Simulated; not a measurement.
# Ba2H3: what a guessed cell relaxes into, part 2 of 2

Where does this trial cell of Ba2H3 go when cell and atoms are let free?

DFT PBE, scalar-relativistic, plane waves, PAW.

## Step 4: Full relaxation

The end of the coarse run is made exact in the group found at a tolerance of 0.06 Å and reduced to its primitive cell.

The input, input.yaml:

```yaml
crystal:
  lattice:
    - [7.1214850709, 0.0, 0.0]
    - [-3.5607425354, 6.167386984, 0.0]
    - [0.0, 0.0, 4.7721390785]
  atoms:
    - { symbol: Ba, position: [0.3333333333, 0.6666666667, 0.5] }
    - { symbol: Ba, position: [0.6666666667, 0.3333333333, 0.5] }
    - { symbol: H, position: [0.3333333333, 0.6666666667, 0.0] }
    - { symbol: H, position: [0.6666666667, 0.3333333333, 0.0] }
    - { symbol: H, position: [0.0, 0.0, 0.0] }
basis:
  ecutwfc: 420
kpoints:
  mp_grid: { grid: [6, 6, 8] }
hamiltonian:
  xc: pbe
scf:
  occupations: { method: gaussian, width: 0.1 }
output:
  forces: true
  stress: true
  eigenvalues: true
  write_density: true
  write_potential: true
  elf: true
  volumetric_format: npy
relax:
  adjacent_minimum: "off"
  f_tol: 0.01
  max_steps: 80
  cell: { stress_tol: 0.05 }
```

Command:

```console
dft run input.yaml --threads 1 --pin off --max-ram 2048MiB --backend cpu --events-out ev --progress --plain --runs-dir out
```

The log of the run:

```text
Warning: RAYON_NUM_THREADS=1 ignored (pool sized by the plan → 1); use --threads N
Engine: dft, aarch64-unknown-linux-gnu
Pseudopotentials: kind: paw
Pseudopotential: Ba, paw, valence charge 10, recommended cutoff 420 eV (normal), Ba.paw
Pseudopotential: H, paw, valence charge 1, recommended cutoff 420 eV (normal), H.paw
Functional definition: PBE
  parameter kappa = 0.804
  parameter beta = 0.06672455060314922
  exchange = pbe_x(kappa = kappa, mu = beta*pi^2/3)
  correlation = pbe_c(beta = beta)
Crystal: 5 atoms, lattice volume = 209.597 Å³
Basis set: ecut = 420 eV, 4101 PW (Γ), exchange–correlation on 96×96×64 points (8 copies of the dense FFT grid, shifted against one another)
Bands: 17, of which v1, the nominal top of the filled ones, is band 12 counted from 1 (11 counted from 0)
Symmetry: 24 space group operations
Space group: P6/mmm (ITA 191), of the structure as read, at distance tolerance 5.9e-5 Å
k-points: 35 of 288
Non-local potential: Ba, projectors of the file, l = 0: 3, l = 1: 2, l = 2: 2, l = 3: 2
Non-local potential: H, projectors of the file, l = 0: 2, l = 1: 1
PAW form: soft (Blöchl's): semilocal exchange-correlation on the pseudo side does not see the compensation charge
PAW one-centre angular grid: Ba, 194 points (default); XC on 64 Gauss nodes
PAW one-centre angular grid: H, 110 points (default); XC on 64 Gauss nodes
Initial density: superposition of atomic densities (neutral atoms: chi_scale 0, normalization atom), corrected by the library's trained network
Initial wavefunctions: pseudopotential atomic-orbital guess
Functional: x = pbe(κ = 0.804, μ = 0.2195149727645171), c = pbe(β = 0.06672455060314922)
SCF iter   1: F=—  HF=-11944.164558 eV  |F-HF|=—  |Δ(HF+E_count)|=         —  Δρ=7.63e-3  dr2=3.40e-1  ethr=1.77e-3  ⟨swp⟩=8.3  Hψ=4052  notcnv=0
preconditioner: auto → LDOS  [metal: Δε(μ)=0.037 eV  Ē_g=3.078 eV  σ=0.100 eV  W_gap=0.21  n_scr=26 (ndim 8)  ℏωp=6.8 eV  f_vac=0.014  D(μ)=4.94/eV (n_scr^D=32)  β→1.0]
SCF iter   2: F=—  HF=-11944.099038 eV  |F-HF|=—  |Δ(HF+E_count)|=   6.55e-2  Δρ=2.49e-3  dr2=4.13e-2  ethr=1.48e-3  ⟨swp⟩=2.8  Hψ=1079  notcnv=0  defer=30
preconditioner: auto → Kerker (q_TF=auto, 1.888 Å⁻¹)  [metal: Δε(μ)=0.030 eV  Ē_g=2.892 eV  σ=0.100 eV  W_gap=0.16  n_scr=26 (ndim 8)  ℏωp=6.8 eV  f_vac=0.006  D(μ)=5.22/eV (n_scr^D=32)  β→0.5]
SCF iter   3: F=—  HF=-11944.102663 eV  |F-HF|=—  |Δ(HF+E_count)|=   3.62e-3  Δρ=1.07e-3  dr2=4.84e-3  ethr=1.80e-4  ⟨swp⟩=2.0  Hψ=693  notcnv=0  defer=30
SCF iter   4: F=—  HF=-11944.107060 eV  |F-HF|=—  |Δ(HF+E_count)|=   4.40e-3  Δρ=5.87e-4  dr2=2.57e-3  ethr=2.10e-5  ⟨swp⟩=2.0  Hψ=635  notcnv=0  defer=30
SCF iter   5: F=—  HF=-11944.107540 eV  |F-HF|=—  |Δ(HF+E_count)|=   4.80e-4  Δρ=1.42e-4  dr2=1.21e-4  ethr=1.12e-5  ⟨swp⟩=2.0  Hψ=620  notcnv=0  defer=30
SCF iter   6: F=—  HF=-11944.107624 eV  |F-HF|=—  |Δ(HF+E_count)|=   8.48e-5  Δρ=4.98e-5  dr2=1.50e-5  ethr=5.26e-7  ⟨swp⟩=2.8  Hψ=873  notcnv=0  defer=30
SCF iter   7: F=—  HF=-11944.107694 eV  |F-HF|=—  |Δ(HF+E_count)|=   6.99e-5  Δρ=1.77e-5  dr2=2.09e-6  ethr=6.51e-8  ⟨swp⟩=2.4  Hψ=811  notcnv=0  defer=30
SCF iter   8: F=—  HF=-11944.107695 eV  |F-HF|=—  |Δ(HF+E_count)|=   5.25e-7  Δρ=8.96e-6  dr2=6.01e-7  ethr=9.11e-9  ⟨swp⟩=2.0  Hψ=689  notcnv=0  defer=30
SCF iter   9: F=-11944.107695 eV  HF=-11944.107695 eV  |F-HF|=3.11e-8  |Δ(HF+E_count)|=   3.26e-7  Δρ=2.36e-6  dr2=2.20e-8  ethr=4.35e-10  ⟨swp⟩=12.5  Hψ=5052  notcnv=0
SCF 1 converged in 9 iterations: F = -11944.107695 eV  dr2 = 2.20e-8
relax step   1: F+E_penalty+E_count = -11944.10769513 eV  Δ(F+E_penalty+E_count) = +0.000e0 eV  max|allowed force component| = 2.776e-17 eV/Å  Δτ_max = 0.0000 Å  P = +0.044 GPa  Ω = 209.597 Å³  (9 SCF iters, dr2 threshold 1.00e-7 eV, accepted)
Crystal: 5 atoms, lattice volume = 210.279 Å³
Initial density: handed on by an earlier stage of this run
Initial wavefunctions: those handed on with the density
iter 1 solved again at ethr=3.89e-7 eV; its pass at ethr=3.10e-3 eV (dr2=8.95e-5 eV) is discarded
SCF iter   1: F=—  HF=-11944.107816 eV  |F-HF|=—  |Δ(HF+E_count)|=         —  Δρ=1.03e-4  dr2=5.84e-5  ethr=3.89e-7  ⟨swp⟩=2.0  Hψ=4188  notcnv=0
preconditioner: auto → Kerker (q_TF=auto, 1.887 Å⁻¹)  [metal: Δε(μ)=0.010 eV  Ē_g=2.866 eV  σ=0.100 eV  W_gap=0.06  n_scr=26 (ndim 8)  ℏωp=6.8 eV  f_vac=0.000  D(μ)=5.08/eV (n_scr^D=32)]
SCF iter   2: F=—  HF=-11944.107812 eV  |F-HF|=—  |Δ(HF+E_count)|=   3.73e-6  Δρ=4.77e-5  dr2=1.31e-5  ethr=2.54e-7  ⟨swp⟩=1.7  Hψ=622  notcnv=0
SCF iter   3: F=—  HF=-11944.107878 eV  |F-HF|=—  |Δ(HF+E_count)|=   6.61e-5  Δρ=2.60e-5  dr2=5.99e-6  ethr=5.68e-8  ⟨swp⟩=1.6  Hψ=616  notcnv=0
SCF iter   4: F=—  HF=-11944.107879 eV  |F-HF|=—  |Δ(HF+E_count)|=   7.28e-7  Δρ=1.09e-5  dr2=6.73e-7  ethr=2.60e-8  ⟨swp⟩=2.0  Hψ=723  notcnv=0
SCF iter   5: F=—  HF=-11944.107879 eV  |F-HF|=—  |Δ(HF+E_count)|=   1.32e-7  Δρ=4.72e-6  dr2=7.29e-8  ethr=2.93e-9  ⟨swp⟩=2.6  Hψ=981  notcnv=0
SCF iter   6: F=—  HF=-11944.107879 eV  |F-HF|=—  |Δ(HF+E_count)|=   5.41e-8  Δρ=1.62e-6  dr2=1.48e-8  ethr=3.17e-10  ⟨swp⟩=2.0  Hψ=750  notcnv=0
SCF iter   7: F=-11944.107879 eV  HF=-11944.107879 eV  |F-HF|=1.54e-9  |Δ(HF+E_count)|=   2.28e-8  Δρ=4.96e-7  dr2=1.59e-9  ethr=5.83e-11  ⟨swp⟩=8.3  Hψ=3320  notcnv=0
SCF 2 converged in 7 iterations: F = -11944.107879 eV  dr2 = 1.59e-9
relax step   2: F+E_penalty+E_count = -11944.10787924 eV  Δ(F+E_penalty+E_count) = -1.841e-4 eV  max|allowed force component| = 2.313e-17 eV/Å  Δτ_max = 0.0000 Å  P = +0.044 GPa  Ω = 210.279 Å³  energy of the carried Pulay correction = -1.079e-4 eV  (7 SCF iters, dr2 threshold 1.34e-8 eV, accepted)
Crystal: 5 atoms, lattice volume = 213.331 Å³
Basis set: ecut = 420 eV, 4125 PW (Γ), exchange–correlation on 96×96×64 points (8 copies of the dense FFT grid, shifted against one another)
iter 1 solved again at ethr=7.34e-6 eV; its pass at ethr=3.10e-3 eV (dr2=1.69e-3 eV) is discarded
SCF iter   1: F=—  HF=-11944.107809 eV  |F-HF|=—  |Δ(HF+E_count)|=         —  Δρ=5.50e-4  dr2=1.38e-3  ethr=7.34e-6  ⟨swp⟩=2.0  Hψ=4205  notcnv=0
preconditioner: auto → Kerker (q_TF=auto, 1.882 Å⁻¹)  [metal: Δε(μ)=0.010 eV  Ē_g=2.847 eV  σ=0.100 eV  W_gap=0.06  n_scr=26 (ndim 8)  ℏωp=6.7 eV  f_vac=0.000  D(μ)=5.16/eV (n_scr^D=32)]
SCF iter   2: F=—  HF=-11944.107587 eV  |F-HF|=—  |Δ(HF+E_count)|=   2.22e-4  Δρ=2.41e-4  dr2=3.40e-4  ethr=5.98e-6  ⟨swp⟩=1.9  Hψ=648  notcnv=0
SCF iter   3: F=—  HF=-11944.107552 eV  |F-HF|=—  |Δ(HF+E_count)|=   3.54e-5  Δρ=1.03e-4  dr2=1.04e-4  ethr=1.48e-6  ⟨swp⟩=2.0  Hψ=704  notcnv=0
SCF iter   4: F=—  HF=-11944.107558 eV  |F-HF|=—  |Δ(HF+E_count)|=   6.10e-6  Δρ=5.57e-5  dr2=1.88e-5  ethr=4.53e-7  ⟨swp⟩=2.0  Hψ=718  notcnv=0
SCF iter   5: F=—  HF=-11944.107559 eV  |F-HF|=—  |Δ(HF+E_count)|=   9.00e-7  Δρ=1.62e-5  dr2=1.75e-6  ethr=8.17e-8  ⟨swp⟩=2.1  Hψ=786  notcnv=0
SCF iter   6: F=—  HF=-11944.107626 eV  |F-HF|=—  |Δ(HF+E_count)|=   6.71e-5  Δρ=6.45e-6  dr2=2.18e-7  ethr=7.63e-9  ⟨swp⟩=2.1  Hψ=904  notcnv=0
SCF iter   7: F=—  HF=-11944.107626 eV  |F-HF|=—  |Δ(HF+E_count)|=   2.47e-7  Δρ=2.19e-6  dr2=2.85e-8  ethr=9.48e-10  ⟨swp⟩=2.0  Hψ=851  notcnv=0
SCF iter   8: F=-11944.107626 eV  HF=-11944.107626 eV  |F-HF|=1.89e-9  |Δ(HF+E_count)|=   3.17e-8  Δρ=8.22e-7  dr2=3.06e-9  ethr=2.76e-11  ⟨swp⟩=8.6  Hψ=3440  notcnv=0
SCF 3 converged in 8 iterations: F = -11944.107626 eV  dr2 = 3.06e-9
relax step   3: F+E_penalty+E_count = -11944.10762598 eV  Δ(F+E_penalty+E_count) = +2.533e-4 eV  max|allowed force component| = 5.921e-17 eV/Å  Δτ_max = 0.0000 Å  P = -0.039 GPa  Ω = 213.331 Å³  energy of the carried Pulay correction = -5.832e-4 eV  (8 SCF iters, dr2 threshold 6.34e-9 eV, accepted)
Crystal: 5 atoms, lattice volume = 212.585 Å³
Basis set: ecut = 420 eV, 4113 PW (Γ), exchange–correlation on 96×96×64 points (8 copies of the dense FFT grid, shifted against one another)
iter 1 solved again at ethr=5.05e-7 eV; its pass at ethr=3.10e-3 eV (dr2=1.16e-4 eV) is discarded
SCF iter   1: F=—  HF=-11944.107814 eV  |F-HF|=—  |Δ(HF+E_count)|=         —  Δρ=1.75e-4  dr2=1.08e-4  ethr=5.05e-7  ⟨swp⟩=2.2  Hψ=4195  notcnv=0
preconditioner: auto → Kerker (q_TF=auto, 1.883 Å⁻¹)  [metal: Δε(μ)=0.016 eV  Ē_g=2.865 eV  σ=0.100 eV  W_gap=0.09  n_scr=26 (ndim 8)  ℏωp=6.7 eV  f_vac=0.000  D(μ)=5.11/eV (n_scr^D=32)]
SCF iter   2: F=—  HF=-11944.107792 eV  |F-HF|=—  |Δ(HF+E_count)|=   2.20e-5  Δρ=7.91e-5  dr2=2.89e-5  ethr=4.70e-7  ⟨swp⟩=2.0  Hψ=674  notcnv=0
SCF iter   3: F=—  HF=-11944.107784 eV  |F-HF|=—  |Δ(HF+E_count)|=   7.52e-6  Δρ=2.70e-5  dr2=5.54e-6  ethr=1.26e-7  ⟨swp⟩=2.0  Hψ=689  notcnv=0
SCF iter   4: F=—  HF=-11944.107848 eV  |F-HF|=—  |Δ(HF+E_count)|=   6.36e-5  Δρ=1.57e-5  dr2=1.26e-6  ethr=2.41e-8  ⟨swp⟩=2.0  Hψ=677  notcnv=0
SCF iter   5: F=—  HF=-11944.107848 eV  |F-HF|=—  |Δ(HF+E_count)|=   3.53e-7  Δρ=4.05e-6  dr2=8.96e-8  ethr=5.49e-9  ⟨swp⟩=2.1  Hψ=751  notcnv=0
SCF iter   6: F=-11944.107848 eV  HF=-11944.107848 eV  |F-HF|=9.88e-9  |Δ(HF+E_count)|=   6.22e-8  Δρ=1.21e-6  dr2=1.16e-8  ethr=1.05e-10  ⟨swp⟩=8.7  Hψ=3674  notcnv=0
SCF 4 converged in 6 iterations: F = -11944.107848 eV  dr2 = 1.16e-8
relax step   4: F+E_penalty+E_count = -11944.10784810 eV  Δ(F+E_penalty+E_count) = -2.221e-4 eV  max|allowed force component| = 4.626e-17 eV/Å  Δτ_max = 0.0000 Å  P = -0.003 GPa  Ω = 212.585 Å³  energy of the carried Pulay correction = -4.683e-4 eV  (6 SCF iters, dr2 threshold 2.41e-8 eV, accepted)
Initial wavefunctions: pseudopotential atomic-orbital guess (no wavefunctions were taken with the density)
iter 1 solved again at ethr=1.66e-6 eV; its pass at ethr=3.10e-3 eV (dr2=3.83e-4 eV) is discarded
SCF iter   1: F=—  HF=-11944.107934 eV  |F-HF|=—  |Δ(HF+E_count)|=         —  Δρ=4.68e-5  dr2=2.57e-7  ethr=1.66e-6  ⟨swp⟩=3.5  Hψ=5904  notcnv=0
eigensolver tolerance schedule: the retry pair's looser diagonalisation over-reported the residual by 1487.57 of it (diagonalisation noise at 3.97 of the residual, at the tolerance the schedule requests for it); recorded, not acted on — ethr = c·dr2/N_el stays at c = 1.0e-1
preconditioner: auto → Kerker (q_TF=auto, 1.883 Å⁻¹)  [metal: Δε(μ)=0.014 eV  Ē_g=2.861 eV  σ=0.100 eV  W_gap=0.08  n_scr=26 (ndim 8)  ℏωp=6.7 eV  f_vac=0.000  D(μ)=5.11/eV (n_scr^D=32)]
SCF iter   2: F=—  HF=-11944.108245 eV  |F-HF|=—  |Δ(HF+E_count)|=   3.11e-4  Δρ=2.35e-5  dr2=6.80e-8  ethr=1.12e-9  ⟨swp⟩=2.2  Hψ=1017  notcnv=0
SCF iter   3: F=—  HF=-11944.108312 eV  |F-HF|=—  |Δ(HF+E_count)|=   6.71e-5  Δρ=9.83e-6  dr2=1.37e-8  ethr=2.96e-10  ⟨swp⟩=2.0  Hψ=721  notcnv=0
SCF iter   4: F=—  HF=-11944.108326 eV  |F-HF|=—  |Δ(HF+E_count)|=   1.40e-5  Δρ=5.55e-7  dr2=2.26e-9  ethr=5.94e-11  ⟨swp⟩=2.0  Hψ=725  notcnv=0
SCF iter   5: F=—  HF=-11944.108326 eV  |F-HF|=—  |Δ(HF+E_count)|=  5.58e-10  Δρ=3.40e-7  dr2=9.01e-10  ethr=9.84e-12  ⟨swp⟩=2.0  Hψ=719  notcnv=0
SCF iter   6: F=-11944.108326 eV  HF=-11944.108326 eV  |F-HF|=6.91e-11  |Δ(HF+E_count)|=   2.46e-9  Δρ=9.30e-8  dr2=3.87e-11  ethr=1.00e-12  ⟨swp⟩=5.9  Hψ=3301  notcnv=0
SCF 5 converged in 6 iterations: F = -11944.108326 eV  dr2 = 3.87e-11
relax step   5: F+E_penalty+E_count = -11944.10832642 eV  Δ(F+E_penalty+E_count) = -4.783e-4 eV  max|allowed force component| = 3.701e-17 eV/Å  Δτ_max = 0.0000 Å  P = -0.001 GPa  Ω = 212.585 Å³  stress off target by 3.11e-3 GPa  SCF on the basis re-selected at this cell (its energy is not comparable with the rows above)  (6 SCF iters)
basis re-selected at this cell: Δ(F+E_penalty+E_count) = -4.783e-4 eV, ΔP = +0.002 GPa vs the last step (what re-selecting the basis moved, of the pressure what is left beyond the Pulay correction that the steps carried, after the strain that the cell walked since its last selection, with what the two solves' SCF thresholds leave and, on support functions, any second-order correction that the steps lacked; it is no measure of the basis error at this ecutwfc). This SCF's stress stands 3.11e-3 GPa from its target on what of the cell is left free (relax.cell.stress_tol is 5.00e-2 GPa) and its largest allowed force component is 3.70e-17 eV/Å (relax.f_tol is 1.00e-2 eV/Å): within both
SCF converged after 6 iterations
Free energy (F): -11944.108326 eV
Harris-Foulkes:  -11944.108326 eV  (|F-HF|=6.91e-11)
Internal energy: -11944.082768 eV  (E = F + TS)
E sigma→0 (E₀):  -11944.095547 eV
Entropy (-TS):   -0.025559 eV (-5.112 meV/atom)
Fermi energy:    2.257276 eV
--- Per-component energies (eV) ---
  E_band       = -251.123850
  E_kinetic    = 372.187848
  E_local      = -1132.450059  (includes V_loc(G=0)·N_el)
  E_nonlocal   = 118.059098
  E_hartree    = 382.491594
  E_xc         = -359.234903
  E_vxc        = -300.690339  (∫ρ·V_xc dr)
  E_paw        = -10453.010277  (= ΣΔE_a)
  E_vpaw       = -73.210131  (= ΣTr[D̂ρ^β])
  E_aug_tail   = -0.003380  (compensation charges beyond the density's cutoff)
  E_ewald      = -872.122688
  E_smearing   = -0.025559  (= −TS)
  E_closure    = -0.000000  (closes the sum)
  Σ components = -11944.108326   (vs F -11944.108326, Δ=0.00e0)
--- Forces (eV/Å), atoms counted from 1 ---
  atom   1  Ba    -0.00000000     0.00000000     0.00000000
  atom   2  Ba     0.00000000    -0.00000000     0.00000000
  atom   3  H      0.00000000    -0.00000000     0.00000000
  atom   4  H     -0.00000000     0.00000000     0.00000000
  atom   5  H      0.00000000     0.00000000     0.00000000
  max |Σ_I F_I| component: 9.26e-18 eV/Å
--- Stress (GPa, compression-positive) ---
       -0.000279      -0.000000       0.000000
       -0.000000      -0.000279       0.000000
        0.000000       0.000000      -0.003107
  P = ⅓ Tr σ = -0.0012 GPa (-0.012 kbar)
--- Band table (eV; the first three rows and the last of 35) ---
  k-point 0: bands = ["-27.0430", "-26.9907", "-12.5022", "-12.5022", "-12.1869", "-12.1869", "-11.8919", "-11.8208", "-1.4694", "-0.8834", "0.7851", "2.5701", "3.3593", "3.3593", "3.4400", "3.4400", "4.5857"]
  k-point 1: bands = ["-27.0418", "-26.9896", "-12.5003", "-12.5003", "-12.1855", "-12.1855", "-11.9301", "-11.8567", "-1.2512", "-0.6578", "0.8643", "2.5243", "3.4031", "3.4031", "3.4227", "3.4227", "4.2908"]
  k-point 2: bands = ["-27.0388", "-26.9867", "-12.4958", "-12.4958", "-12.1822", "-12.1822", "-12.0199", "-11.9411", "-0.6658", "-0.0473", "1.0944", "2.3645", "3.3232", "3.3232", "3.5265", "3.5265", "3.9260"]
  k-point 34: bands = ["-27.0088", "-27.0088", "-12.5248", "-12.3357", "-12.3357", "-12.1388", "-12.0987", "-12.0987", "0.7919", "0.7919", "1.3790", "2.7189", "2.8273", "2.8273", "3.1798", "3.6144", "3.6144"]
--- Relaxed structure (4 steps of the walk, 4 accepted, 1 SCFs on fresh bases) ---
  F+E_penalty+E_count = -11944.10832642 eV   max|allowed force component| = 3.701e-17 eV/Å   (the final SCF, on the basis selected at the relaxed cell)
  cell:  # Å, volume = 212.5845 Å³
    - [7.1702355740933434, -2.9065126253995388e-11, 1.9241319645691127e-35]
    - [-3.5851177870215007, 6.209606158298268, -1.7952395630513685e-35]
    - [-3.8681083716089586e-35, 1.9340541858044793e-35, 4.7745688562361055]
  atoms:
    - { symbol: Ba, position: [0.33333333333333337, 0.6666666666666666, 0.5] }
    - { symbol: Ba, position: [0.6666666666666667, 0.33333333333333337, 0.5] }
    - { symbol: H, position: [0.33333333333333337, 0.6666666666666666, -6.558141135762916e-36] }
    - { symbol: H, position: [0.6666666666666667, 0.33333333333333337, -1.832916368713225e-35] }
    - { symbol: H, position: [-4.315103514397758e-35, -5.835666860039791e-35, -3.4304122863990633e-35] }
```

Run time: 39 s. Hardware: 1 thread of Arm Neoverse V1, shared host; peak memory 0.46 GiB.

The steps of the relaxation:

| step | energy from step 1 (eV/cell) | largest force component (eV/Å) | pressure (GPa) | volume (Å³) |
| --- | --- | --- | --- | --- |
| 1 | 0.0000 | 0.0000 | 0.04 | 209.60 |
| 2 | -0.0002 | 0.0000 | 0.04 | 210.28 |
| 3 | 0.0001 | 0.0000 | -0.04 | 213.33 |
| 4 | -0.0002 | 0.0000 | 0.00 | 212.58 |
| 5 | -0.0006 | 0.0000 | 0.00 | 212.58 |

Step 1 is the start. Step 5 repeats the geometry before it on a plane-wave basis chosen anew for that cell, so its energy need not be comparable with the rows above.

|  | before | after | change |
| --- | --- | --- | --- |
| a (Å) | 7.121 | 7.170 | +0.7 % |
| b (Å) | 7.121 | 7.170 | +0.7 % |
| c (Å) | 4.772 | 4.775 | +0.1 % |
| volume (Å³/atom) | 41.92 | 42.52 | +1.4 % |
| shortest distance (Å) | 2.386 | 2.387 | +0.1 % |
| space group (0.01 Å) | P6/mmm | P6/mmm | same |

Forces and stress were held to the start's 24 operations: a distortion of lower symmetry was not tested.

Density in a lattice plane of the grid's cell (edges 7.17 and 4.77 Å, at 0.333 of the third edge), which holds Ba and H.

Values in e/Å³, 8 rows by 12 columns:
```
0.01 0.01 0.01 0.01 0.01 0.01 0.04 0.18 0.40 0.18 0.04 0.01
0.01 0.01 0.01 0.01 0.01 0.01 0.05 0.23 0.43 0.22 0.05 0.01
0.02 0.01 0.01 0.01 0.02 0.03 0.20 1.16 1.38 1.16 0.20 0.03
0.02 0.02 0.02 0.02 0.02 0.04 0.38 1.36 0.19 1.36 0.38 0.04
0.02 0.01 0.01 0.01 0.02 0.03 0.20 1.16 1.38 1.16 0.20 0.03
0.01 0.01 0.01 0.01 0.01 0.01 0.05 0.23 0.43 0.22 0.05 0.01
0.01 0.01 0.01 0.01 0.01 0.01 0.04 0.18 0.40 0.18 0.04 0.01
0.01 0.01 0.01 0.01 0.01 0.01 0.05 0.34 1.88 0.34 0.05 0.01
```
Columns run along the first of these edges and rows up along the second, over one cell in 12 and 8 even steps from the bottom left corner. Atoms in the plane (fractional): Ba at (0.67, 0.50), H at (0.67, 1.00).

ELF in the same plane.

Ten even steps from '0' (0.02) to '9' (1.00):
```
000000000002799999997200
000000000000246777642000
000000000000001222100000
000000000000036777630000
000000000001478878874100
110000011102688313886201
110000011113786000687311
110000011102688313886201
000000000001478878874100
000000000000036777630000
000000000000001222100000
000000000000246777642000
000000000002799999997200
000000000003899999998300
```
Columns run along the first of these edges and rows up along the second, over one cell in 24 and 14 even steps from the bottom left corner. Atoms in the plane (fractional): Ba at (0.67, 0.50), H at (0.67, 1.00).

Both are smooth fields of the valence electrons: close to the nuclei they are not physical.

The highest ELF values outside the cores: 1.00 at H.

## Step 5: Changing settings: mp_grid.grid [5, 5, 6]

Edit input.yaml of step 4 so:

```diff
@@ -14,3 +14,3 @@
 kpoints:
-  mp_grid: { grid: [6, 6, 8] }
+  mp_grid: { grid: [5, 5, 6] }
 hamiltonian:
@@ -21,8 +21,4 @@
   forces: true
+  eigenvalues: true
   stress: true
-  eigenvalues: true
-  write_density: true
-  write_potential: true
-  elf: true
-  volumetric_format: npy
 relax:
```

Command:

```console
dft run input.yaml --threads 1 --pin off --max-ram 2048MiB --backend cpu --events-out ev --progress --plain --runs-dir out
```

The log of the run, shortened:

```text
Warning: RAYON_NUM_THREADS=1 ignored (pool sized by the plan → 1); use --threads N
[...]
[... 4 set-up lines as earlier in the session ...]
[...]
Crystal: 5 atoms, lattice volume = 209.597 Å³
Basis set: ecut = 420 eV, 4101 PW (Γ), exchange–correlation on 96×96×64 points (8 copies of the dense FFT grid, shifted against one another)
Bands: 17, of which v1, the nominal top of the filled ones, is band 12 counted from 1 (11 counted from 0)
[... 2 set-up lines as earlier in the session ...]
k-points: 20 of 150
[...]
SCF iter   1: F=—  HF=-11944.165399 eV  |F-HF|=—  |Δ(HF+E_count)|=         —  Δρ=7.71e-3  dr2=3.46e-1  ethr=1.77e-3  ⟨swp⟩=7.8  Hψ=2286  notcnv=0
[...]
--- Relaxed structure (3 steps of the walk, 3 accepted, 1 SCFs on fresh bases) ---
  F+E_penalty+E_count = -11944.10522105 eV   max|allowed force component| = 2.776e-17 eV/Å   (the final SCF, on the basis selected at the relaxed cell)
  cell:  # Å, volume = 211.9116 Å³
    - [7.160191825819906, -2.9024414061267797e-11, -1.7317187681083017e-34]
    - [-3.580095912884817, 6.200908017144235, 7.82542025970715e-35]
    - [-1.031495565762389e-34, -6.446847286014931e-36, 4.772818131361295]
  atoms:
    - { symbol: Ba, position: [0.3333333333333333, 0.6666666666666667, 0.5] }
    - { symbol: Ba, position: [0.6666666666666666, 0.33333333333333337, 0.5] }
    - { symbol: H, position: [0.3333333333333333, 0.6666666666666667, 4.3838651130599786e-34] }
    - { symbol: H, position: [0.6666666666666666, 0.33333333333333337, -4.225797095941592e-34] }
    - { symbol: H, position: [-9.313986085460691e-36, 5.777115018610355e-35, -2.1860470452543054e-36] }
```

Wall time 18 s (1 thread of Arm Neoverse V1, shared host); peak memory 0.41 GiB.

```csv
run,ending,energy change,pressure (GPa),gap (eV),force (eV/Å),cycles,time
step 4,converged,0,0.0,0.00,0.00,-,39 s
variant,converged,+0.6 meV/atom,0.0,0.00,0.00,-,18 s
```

Changing the k-point mesh moves the energy by +0.6 meV/atom, and the final volume goes from 212.58 to 211.91 Å³. The energy is not variational in the mesh, so the sign tells nothing.

## Step 6: Outcome

What follows sums up all 2 parts. Changes of volume or cell count from the first structure of part 1.

| quantity | value |
| --- | --- |
| symmetry at the end (tolerance 0.05 Å) | space group P6/mmm (No. 191) |
| conventional cell | a = 7.170 Å, b = 7.170 Å, c = 4.775 Å, α = 90.00°, β = 90.00°, γ = 120.00° |
| volume | 42.52 Å³/atom |
| energy over the elements (uncorrected; H, N, O, F and Cl as molecules) | +0.52 eV/atom |
| gap on the mesh | none (metal) |

**Reading.** The space group P6/mmm (No. 191) is kept, and the volume per atom grows by 167.3 % from the first guess. With a positive formation energy it can't be a ground state. No finished test with a distortion of lower symmetry is shown, so the end may be a saddle point.
